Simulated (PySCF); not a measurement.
**r2SCAN/aug-pc-1 run of CH8N2Si (SMILES C[SiH](N)N)**

What is the vertical ionisation energy of CH8N2Si at r2SCAN/aug-pc-1? 

The calculation is run with PySCF 2.14.0.

## 1. The molecule

The species is CH8N2Si (12 atoms), meant as a singlet with charge 0. SMILES: `C[SiH](N)N`. The shape is that of a PBE0-D4/def2-TZVP optimisation. This is one conformer, not always the lowest.

Bond lengths: C1–Si2 1.868 Å, Si2–N3 1.714 Å, Si2–N4 1.717 Å, C1–H5 1.093 Å, C1–H6 1.093 Å, C1–H7 1.094 Å, Si2–H8 1.496 Å, N3–H9 1.007 Å, N3–H10 1.006 Å, N4–H11 1.006 Å, N4–H12 1.007 Å. Some angles: C1–Si2–N3 117.3°, C1–Si2–N4 105.8°, N3–Si2–N4 106.7°, C1–Si2–H8 108.0°, N3–Si2–H8 103.2°, N4–Si2–H8 116.3°, Si2–C1–H5 111.2°, Si2–C1–H6 110.4°, Si2–C1–H7 111.4°, Si2–N3–H9 121.8°.

## 2. A single-point energy at r2SCAN/aug-pc-1

Contents of calc.py:

```python
from pyscf import gto, dft

mol = gto.Mole()
mol.atom = [
    ('C', (-0.816400, 1.260400, -0.464600)),
    ('Si', (-0.142300, -0.286000, 0.337500)),
    ('N', (1.339400, -0.148600, 1.187800)),
    ('N', (0.123800, -1.399000, -0.942100)),
    ('H', (-0.114400, 1.661900, -1.200200)),
    ('H', (-0.998500, 2.031900, 0.287800)),
    ('H', (-1.765600, 1.064900, -0.972800)),
    ('H', (-1.106700, -0.713400, 1.397800)),
    ('H', (2.189600, 0.134100, 0.728900)),
    ('H', (1.351600, 0.061000, 2.171200)),
    ('H', (-0.478300, -1.407200, -1.748500)),
    ('H', (0.494800, -2.315000, -0.748900)),
]
mol.charge = 0
mol.basis = 'aug-pc-1'
mol.verbose = 3
mol.max_memory = 1860
mol.build()

myscf = dft.RKS(mol, xc='r2scan')
myscf.grids.level = 4
myscf.conv_tol = 1e-10
myscf.kernel()
if not myscf.converged:
    myscf = myscf.newton().run(myscf.mo_coeff, myscf.mo_occ)

e_final = myscf.e_tot
print('E(%s) = %.9f' % ('R2SCAN', e_final))
```

Run with:

```console
$ OMP_NUM_THREADS=1 python calc.py
```

The program printed:

```text
converged SCF energy = -441.850553617073
E(R2SCAN) = -441.850553617
```

It took 2.4 min on 1 thread of Arm Neoverse V1, shared host; peak memory 1.4 GiB.

## 3. The doublet cation at the same level

Contents of input.py:

```python
from pyscf import gto, dft

mol = gto.M(
    atom=[
    ('C', (-0.816400, 1.260400, -0.464600)),
    ('Si', (-0.142300, -0.286000, 0.337500)),
    ('N', (1.339400, -0.148600, 1.187800)),
    ('N', (0.123800, -1.399000, -0.942100)),
    ('H', (-0.114400, 1.661900, -1.200200)),
    ('H', (-0.998500, 2.031900, 0.287800)),
    ('H', (-1.765600, 1.064900, -0.972800)),
    ('H', (-1.106700, -0.713400, 1.397800)),
    ('H', (2.189600, 0.134100, 0.728900)),
    ('H', (1.351600, 0.061000, 2.171200)),
    ('H', (-0.478300, -1.407200, -1.748500)),
    ('H', (0.494800, -2.315000, -0.748900)),
],
    basis='aug-pc-1',
    verbose=3,
    charge=1,
    max_memory=1860,
    spin=1,
)

mf = dft.UKS(mol)
mf.xc = 'r2scan'
mf.conv_tol = 1e-10
mf.grids.level = 4
mf.kernel()
if not mf.converged:
    mf = mf.newton().run(mf.mo_coeff, mf.mo_occ)

e_tot = mf.e_tot
print('E(%s) = %.9f' % ('R2SCAN', e_tot))
```

Run with:

```console
$ OMP_NUM_THREADS=1 python input.py
```

The program printed:

```text
converged SCF energy = -441.52566624694  <S^2> = 0.75699775  2S+1 = 2.0069856
E(R2SCAN) = -441.525666247
```

It took 5.1 min on 1 thread of Arm Neoverse V1, shared host; peak memory 1.5 GiB.

## 4. What came out

Level: r2SCAN/aug-pc-1.

| quantity | value |
| --- | --- |
| singlet CH8N2Si: total energy | -441.85055 Eh |
| singlet CH8N2Si: dipole moment | 0.49 D |
| singlet CH8N2Si: HOMO energy | -5.99 eV |
| singlet CH8N2Si: LUMO energy | -0.07 eV |
| singlet CH8N2Si: HOMO–LUMO gap | 5.92 eV |
| doublet cation: total energy | -441.52567 Eh |
| doublet cation: HOMO energy (highest over α and β) | -12.07 eV |
| doublet cation: LUMO energy (lowest over α and β) | -11.69 eV |
| doublet cation: ⟨S²⟩ | 0.757 |
| vertical ionisation energy (to the doublet cation) | 8.841 eV |

What this shows: The vertical ionisation energy comes to 8.84 eV (204 kcal/mol). The negative HOMO energy of the first species, 5.99 eV, lies 2.85 eV below that difference. Mulliken charges (doublet cation) run from -1.46 on C1 to +2.74 on Si2; in a basis this large or diffuse they mean little.
